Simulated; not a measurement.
# SiO2, 9 atoms: a relaxation on CPU cores

The task is the relaxed geometry of SiO2 in a cell of 9 atoms. How long does it take, and what comes out?

Computed with a development build (DFT, PBE, PAW JTH, scalar-relativistic, unless a step's input says otherwise).

## 1. The structure to begin with

Symmetry: P3_221, No. 154, trigonal system. The conventional cell has a = 5.014 Å, b = 5.014 Å, c = 5.513 Å, α = 90.00°, β = 90.00°, γ = 120.00°. Around Si (site symmetry 2) lie 4 O at 1.64 to 1.65 Å. O (site symmetry 1) is surrounded by 2 Si at 1.64 to 1.65 Å.

As a file:

```cif
data_structure
_symmetry_space_group_name_H-M 'P3_221'
_symmetry_Int_Tables_number 154
_cell_length_a 5.0143
_cell_length_b 5.0143
_cell_length_c 5.5131
_cell_angle_alpha 90.000
_cell_angle_beta 90.000
_cell_angle_gamma 120.000
_cell_volume 120.05
loop_
_atom_site_label
_atom_site_type_symbol
_atom_site_symmetry_multiplicity
_atom_site_Wyckoff_symbol
_atom_site_fract_x
_atom_site_fract_y
_atom_site_fract_z
_atom_site_occupancy
Si1 Si 3 a 0.46970 0.00000 0.66667 1
O1 O 6 c 0.41350 0.26690 0.78580 1
```

## 2. Running it

input.yaml reads:

```yaml
crystal:
  lattice:
    - [5.01432, 0.0, 0.0]
    - [-2.50716, 4.3425285, 0.0]
    - [0.0, 0.0, 5.5131]
  atoms:
    - { symbol: Si, position: [0.4697, 0, 0.666666667] }
    - { symbol: Si, position: [0, 0.4697, 0.333333333] }
    - { symbol: Si, position: [0.5303, 0.5303, 0] }
    - { symbol: O, position: [0.4135, 0.2669, 0.7858] }
    - { symbol: O, position: [0.7331, 0.1466, 0.452466667] }
    - { symbol: O, position: [0.8534, 0.5865, 0.119133333] }
    - { symbol: O, position: [0.2669, 0.4135, 0.2142] }
    - { symbol: O, position: [0.1466, 0.7331, 0.547533333] }
    - { symbol: O, position: [0.5865, 0.8534, 0.880866667] }
kpoints:
  mp_grid: { grid: [3, 3, 3] }
hamiltonian:
  xc: pbe
  pseudopotentials: { kind: paw, source: jth }
magnetization:
  spin_polarized: false
scf:
  occupations: { method: fixed }
output:
  forces: true
  stress: true
relax:
  max_steps: 20
  cell: {}
basis:
  ecutwfc: "550 eV"
```

Launch:

```console
$ dft run input.yaml --threads 16 --backend cpu --events-out ev
```

The file ev holds the program's event stream: a line an event, wall_s in seconds from launch. This is an excerpt: events on set-up of hardware, phases and memory, routine notices, empty fields, the tables of k points, levels and occupations and some bookkeeping fields are left out, and numbers are rounded. Long arrays show their count and first entries.

ev, shortened:

```text
{"event":"deck_notice","wall_s":0.043,"data":{"kind":"cutoff_below_recommended","severity":"warning","detail":"basis.ecutwfc = 550 eV is below the records' recommended 1380 eV, and the density's cutoff is lower with it where basis.ecutrho_ratio is left out: compare with a run at a higher cutoff"}}
[... left out: 2 deck_notice ...]
{"event":"step_started","wall_s":0.043,"data":{"kind":"relax"}}
{"event":"scf_started","wall_s":0.060,"data":{"index":0,"role":"production"}}
[...]
[... left out: 1 scf_started, 1 setup, 9 scf_iter, 1 scf_done ...]
[...]
[... left out: 5 density_extrapolation, 5 scf_started, 5 setup, 40 scf_iter, 5 scf_done, 5 relax_step ...]
{"event":"density_extrapolation","wall_s":4.600,"data":{"scheme":"transplant","delta_rho_rms_e_ang3":0.06563,"sad_shift_rms_e_ang3":0.001807,"n_densities":0,"n_orbital_sets":0}}
[... left out: 1 scf_started, 1 setup, 6 scf_iter, 1 scf_done ...]
[...]
{"event":"scf_started","wall_s":5.054,"data":{"index":9,"role":"production"}}
[... left out: 1 setup, 6 scf_iter ...]
[...]
{"event":"step_finished","wall_s":5.748,"data":{"kind":"relax"}}
```

Wall time 5.8 s (16 threads of Arm Neoverse V2 (Grace), shared host); peak memory 0.91 GiB. 

## 3. What the events give

Residual in the first SCF:

(pass, log10 dr2): (1, 1.3), (2, 0.0), (3, -0.5), (4, -2.4), (5, -3.7), (6, -4.8), (7, -5.7), (8, -7.7), (9, -8.5), (10, -10.4), (11, -11.4)

The clock, by part of the run:

```
       stage  seconds  share (%)
    start-up     0.06          1
   first SCF     0.69         12
all after it        5         87
```

The relaxation steps:

```
step  energy change (eV)  largest force (eV/Å)  pressure (GPa)  volume (Å³)  seconds
   1              0.0000                0.2805           -5.31       120.05     0.75
   2             -0.0457                0.1785           -2.97       118.48      1.3
   3             -0.0689                0.0497            0.21       116.70      1.9
   4             -0.0703                0.0445            0.18       116.91      2.3
   5             -0.0789                0.0608           -0.19       119.33      2.9
   6             -0.0812                0.0675           -0.14       119.88      3.5
   7             -0.0831                0.0384           -0.09       120.76      4.1
   8             -0.0834                0.0161            0.01       120.67      4.6
   9             -0.0834                0.0017            0.03       120.67        5
  10             -0.0839                0.0017            0.05       120.67      5.7
```

## 4. Summary of results

```
                              quantity                                                       value
        time per pass of the first SCF                                                     0.062 s
                           free energy                           -5322.0694 eV (-591.3410 eV/atom)
                  electrons solved for                                                          48
                     SCF passes in all                                                          80
                     gap on the k mesh                                                     5.71 eV
                         largest force                                                  0.002 eV/Å
                              pressure                                                    0.05 GPa
energy from the first step to the last                                               -9.3 meV/atom
                             wall time  5.8 s (16 threads of Arm Neoverse V2 (Grace), shared host)
```

What this shows: The largest share of the engine's clock (87 %) was the work after the first SCF. In 10 steps the largest force moved from 0.280 to 0.002 eV/Å, and the volume changed by +0.5 %. 
